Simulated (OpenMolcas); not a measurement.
# Pd³⁺ among point charges: CASSCF and CASPT2 levels and susceptibility, part 2 of 2

How does a field of 6 point charges split the states of Pd³⁺, and what χT follows?

OpenMolcas 26.06; ANO-RCC-VTZP, DKH2, active space 7 electrons in 5 orbitals (4d), orbitals: per spin and parity. Surroundings: 6 point charges of -1.7 e arranged as an octahedron (Oh), 2 Å from the ion. Earlier steps stand in the parts before.

## Step 6: CASPT2: IPEA 0.25, imaginary shift 0.1 (closed shells correlated: 4s 4p)

a.inp reads:

```
>>> COPY JOB001 $Project.JobIph
&CASPT2
Multistate=10 1 2 3 4 5 6 7 8 9 10
NoMult
Frozen=8 6
IPEA=0.25
Imaginary=0.1
MaxIter=60
WThr=0.0 0.3 0.05
PrWF=0.5
NoMix
>>> COPY JOB002 $Project.JobIph
&CASPT2
Multistate=40 1 2 3 4 5 6 7 8 9 10 11 12 13 14 15 16 17 18 19 20 21 22
23 24 25 26 27 28 29 30 31 32 33 34 35 36 37 38 39 40
NoMult
Frozen=8 6
IPEA=0.25
Imaginary=0.1
MaxIter=60
WThr=0.0 0.3 0.05
PrWF=0.5
NoMix
```

What it wrote:

```text
Orbital specifications:
      -----------------------

      Symmetry species                           1   2
                                                ag  au
      Frozen orbitals                            8   6
      Inactive orbitals                          1   3
      Active orbitals                            5   0
      Secondary orbitals                        22  23
      Deleted orbitals                           0   0
      Number of basis functions                 36  32
Type of calculation                        SS-CASPT2
      Fock operator                              state-specific
      IPEA shift                                 0.25
      Real shift                                 0.00
      Imaginary shift                            0.10
      The input orbitals will be transformed to quasi-canonical
Reference energy:       -5048.0126560629
      E2 (Non-variational):      -0.4566435302
      Shift correction:          -0.0001335705
      E2 (Variational):          -0.4567771007
      Total energy:           -5048.4694331636
      Residual norm:              0.0000000556
      Reference weight:           0.93435
      Contributions to the CASPT2 correlation energy
      Active & Virtual Only:         -0.1619439621
      One Inactive Excited:          -0.2083868675
      Two Inactive Excited:          -0.0863127006
Reference energy:       -5048.0126560629
      E2 (Non-variational):      -0.4565733498
      Shift correction:          -0.0001333680
      E2 (Variational):          -0.4567067179
      Total energy:           -5048.4693627807
      Residual norm:              0.0000000556
      Reference weight:           0.93437
      Contributions to the CASPT2 correlation energy
      Active & Virtual Only:         -0.1619058835
      One Inactive Excited:          -0.2083719130
      Two Inactive Excited:          -0.0862955533
::    CASPT2 Root  1     Total energy:  -5048.46943316
::    CASPT2 Root  2     Total energy:  -5048.46936278
::    CASPT2 Root  3     Total energy:  -5048.46935896
::    CASPT2 Root  4     Total energy:  -5048.44734985
::    CASPT2 Root  5     Total energy:  -5048.44707741
::    CASPT2 Root  6     Total energy:  -5048.44649785
::    CASPT2 Root  7     Total energy:  -5048.41564447
::    CASPT2 Root  8     Total energy:  -5048.39667462
::    CASPT2 Root  9     Total energy:  -5048.39666427
::    CASPT2 Root 10     Total energy:  -5048.39667776
Orbital specifications:
      -----------------------

      Symmetry species                           1   2
                                                ag  au
      Frozen orbitals                            8   6
      Inactive orbitals                          1   3
      Active orbitals                            5   0
      Secondary orbitals                        22  23
      Deleted orbitals                           0   0
      Number of basis functions                 36  32
Type of calculation                        SS-CASPT2
      Fock operator                              state-specific
      IPEA shift                                 0.25
      Real shift                                 0.00
      Imaginary shift                            0.10
      The input orbitals will be transformed to quasi-canonical
Reference energy:       -5047.9513856967
      E2 (Non-variational):      -0.4610698779
      Shift correction:          -0.0001284620
      E2 (Variational):          -0.4611983399
      Total energy:           -5048.4125840366
      Residual norm:              0.0000007652
      Reference weight:           0.93435
      Contributions to the CASPT2 correlation energy
      Active & Virtual Only:         -0.1651849244
      One Inactive Excited:          -0.2081710318
      Two Inactive Excited:          -0.0877139217
Reference energy:       -5047.9513856967
      E2 (Non-variational):      -0.4611327120
      Shift correction:          -0.0001286044
      E2 (Variational):          -0.4612613164
      Total energy:           -5048.4126470131
      Residual norm:              0.0000007880
      Reference weight:           0.93432
      Contributions to the CASPT2 correlation energy
      Active & Virtual Only:         -0.1651929826
      One Inactive Excited:          -0.2082247836
      Two Inactive Excited:          -0.0877149458
::    CASPT2 Root  1     Total energy:  -5048.41258404
::    CASPT2 Root  2     Total energy:  -5048.41264701
::    CASPT2 Root  3     Total energy:  -5048.39853708
::    CASPT2 Root  4     Total energy:  -5048.39855036
::    CASPT2 Root  5     Total energy:  -5048.39855058
::    CASPT2 Root  6     Total energy:  -5048.39747067
::    CASPT2 Root  7     Total energy:  -5048.39782402
::    CASPT2 Root  8     Total energy:  -5048.39721654
::    CASPT2 Root  9     Total energy:  -5048.38363326
::    CASPT2 Root 10     Total energy:  -5048.38445617
::    CASPT2 Root 11     Total energy:  -5048.38477075
::    CASPT2 Root 12     Total energy:  -5048.38465056
::    CASPT2 Root 13     Total energy:  -5048.36853205
::    CASPT2 Root 14     Total energy:  -5048.36853350
::    CASPT2 Root 15     Total energy:  -5048.36892183
::    CASPT2 Root 16     Total energy:  -5048.36585537
::    CASPT2 Root 17     Total energy:  -5048.36578503
::    CASPT2 Root 18     Total energy:  -5048.36562139
::    CASPT2 Root 19     Total energy:  -5048.35982176
::    CASPT2 Root 20     Total energy:  -5048.36024907
::    CASPT2 Root 21     Total energy:  -5048.35032032
::    CASPT2 Root 22     Total energy:  -5048.35034616
::    CASPT2 Root 23     Total energy:  -5048.35035472
::    CASPT2 Root 24     Total energy:  -5048.34577474
::    CASPT2 Root 25     Total energy:  -5048.34574591
::    CASPT2 Root 26     Total energy:  -5048.34572226
::    CASPT2 Root 27     Total energy:  -5048.34450293
::    CASPT2 Root 28     Total energy:  -5048.34487301
::    CASPT2 Root 29     Total energy:  -5048.31903492
::    CASPT2 Root 30     Total energy:  -5048.31900812
```

Time for this run: 6.2 s (1 thread, shared host).

SS-CASPT2: lowest energy less the reference's lowest, -0.4567 hartree; reference weights 0.926 to 0.936.

Spin-free states, with their symmetry labels:

```csv
state,degeneracy,E (cm-1),free-ion L (%)
4T1,3,0,F (98)
4T2,3,4918,F (100)
4A2,1,11795,F (100)
2E,2,12459,G (58)
2T1,3,15547,G (70)
2T2,3,15776,G (85)
4T1,3,15959,P (98)
2T1,3,18602,P (67)
2A1,1,18820,G (100)
2T2,3,22106,H (72)
2T1,3,22744,H (78)
2E,2,23999,H (66)
2T2,3,26127,D (74)
2T1,3,27135,H (62)
2E,2,27368,D (55)
2T2,3,32977,F (97)
2T1,3,34113,F (93)
2A2,1,34180,F (100)
2E,2,52337,D (100)
2T2,3,52829,D (96)
```

With spin-orbit coupling:

```json
{"E (cm-1)": "0", "Degeneracy": "2", "Label": "Γ6", "2S+1": "4", "g": "4.81 4.81 4.81"}
{"E (cm-1)": "800", "Degeneracy": "4", "Label": "Γ8", "2S+1": "4", "g": ""}
{"E (cm-1)": "2220", "Degeneracy": "4", "Label": "Γ8", "2S+1": "4", "g": ""}
{"E (cm-1)": "3310", "Degeneracy": "2", "Label": "Γ7", "2S+1": "4", "g": "0.09 0.09 0.09"}
{"E (cm-1)": "6860", "Degeneracy": "4", "Label": "Γ8", "2S+1": "4", "g": ""}
{"E (cm-1)": "6920", "Degeneracy": "2", "Label": "Γ6", "2S+1": "4", "g": "2.83 2.83 2.83"}
{"E (cm-1)": "7630", "Degeneracy": "4", "Label": "Γ8", "2S+1": "4", "g": ""}
{"E (cm-1)": "7940", "Degeneracy": "2", "Label": "Γ7", "2S+1": "4", "g": "2.03 2.03 2.03"}
{"E (cm-1)": "14170", "Degeneracy": "4", "Label": "Γ8", "2S+1": "2", "g": ""}
{"E (cm-1)": "14420", "Degeneracy": "4", "Label": "Γ8", "2S+1": "4", "g": ""}
{"E (cm-1)": "16350", "Degeneracy": "4", "Label": "Γ8", "2S+1": "2", "g": ""}
{"E (cm-1)": "17040", "Degeneracy": "4", "Label": "Γ8", "2S+1": "2", "g": ""}
{"E (cm-1)": "17150", "Degeneracy": "2", "Label": "Γ7", "2S+1": "4", "g": "2.48 2.48 2.48"}
{"E (cm-1)": "17430", "Degeneracy": "4", "Label": "Γ8", "2S+1": "4", "g": ""}
{"E (cm-1)": "18320", "Degeneracy": "2", "Label": "Γ6", "2S+1": "2", "g": "0.72 0.72 0.72"}
{"E (cm-1)": "18910", "Degeneracy": "2", "Label": "Γ6", "2S+1": "4", "g": "1.57 1.57 1.57"}
{"E (cm-1)": "18930", "Degeneracy": "4", "Label": "Γ8", "2S+1": "2", "g": ""}
{"E (cm-1)": "19350", "Degeneracy": "2", "Label": "Γ7", "2S+1": "2", "g": "1.24 1.24 1.24"}
{"E (cm-1)": "20560", "Degeneracy": "2", "Label": "Γ6", "2S+1": "2", "g": "1.12 1.12 1.12"}
{"E (cm-1)": "21920", "Degeneracy": "4", "Label": "Γ8", "2S+1": "2", "g": ""}
{"E (cm-1)": "23620", "Degeneracy": "2", "Label": "Γ6", "2S+1": "2", "g": "1.78 1.78 1.78"}
{"E (cm-1)": "24060", "Degeneracy": "2", "Label": "Γ7", "2S+1": "2", "g": "2.51 2.51 2.51"}
{"E (cm-1)": "24670", "Degeneracy": "4", "Label": "Γ8", "2S+1": "2", "g": ""}
{"E (cm-1)": "24920", "Degeneracy": "2", "Label": "Γ6", "2S+1": "2", "g": "2.82 2.82 2.82"}
```

Powder χT (cm³ K/mol): 2.18 at 2 K, 2.19 at 5 K, 2.22 at 10 K, 2.27 at 20 K, 2.42 at 50 K, 2.67 at 100 K, 2.92 at 150 K, 3.16 at 200 K, 3.38 at 250 K, 3.58 at 300 K.

A ligand-field fit to the states below 45000 cm-1 gives 10Dq = 5739 cm-1, B = 750 cm-1 and C = 3781 cm-1 (C/B = 5.04), with a deviation of 394 cm-1.

## Step 7: The methods side by side

A. CASSCF
B. SS-CASPT2, IPEA 0.25, imaginary shift 0.1 (closed shells correlated: 4s 4p)

```csv
method,ground state,first state of that spin (cm-1),first gap with spin-orbit (cm-1),χT at 300 K
A,4T1,4T2 5097,818.4,3.55
B,4T1,4T2 4918,804.3,3.58
```

## Step 8: Summary of results

This closing draws on all 2 parts.

| quantity | value |
| --- | --- |
| method | SS-CASPT2, IPEA 0.25, imaginary shift 0.1 (closed shells correlated: 4s 4p) |
| spin-free ground state | 4T1, 3-fold in its orbital part |
| first state of the same spin within the active space | 4T2 at 4920 cm⁻¹ |
| lowest level | 2-fold Γ6, g = 4.81, 4.81, 4.81 |
| next level | 804.3 cm⁻¹ |
| χT at 300 K | 3.58 cm³ K/mol |
| effective moment at 300 K | 5.35 μB |

Cost by method:

```csv
method,time of its own steps,time with the reference
A. CASSCF,9.5 s,9.5 s
"B. SS-CASPT2, IPEA 0.25, imaginary shift 0.1, +4s 4p",6.2 s,16 s
```

Times are of one thread on a shared host.

In words: The spin-free ground state (4T1) comes to 98 % from free-ion F terms and keeps the highest spin of the shell. χT at 300 K is 3.58, against 1.88 cm³ K/mol for the spin alone, so orbital moment adds to it. An active space of the d shell alone favours high spin; real ions in strong fields can be low spin. A ligand-field fit to the states below 45000 cm-1 gives 10Dq = 5739 cm-1, B = 750 cm-1 and C = 3781 cm-1 (C/B = 5.04), with a deviation of 394 cm-1. CASPT2 does not keep the components of a term degenerate, and the means are used. The field of point charges can differ much from that of real complexes. With metal d orbitals alone active, the gaps between spin states are rough; where two lie within a few thousand cm-1, their order is open. This is an electrostatic model: the charges have no orbitals.

Run times: of two timed runs behind this, the shorter took 6.2 s of wall time and the longer 9.5 s, on one thread (processor not recorded).
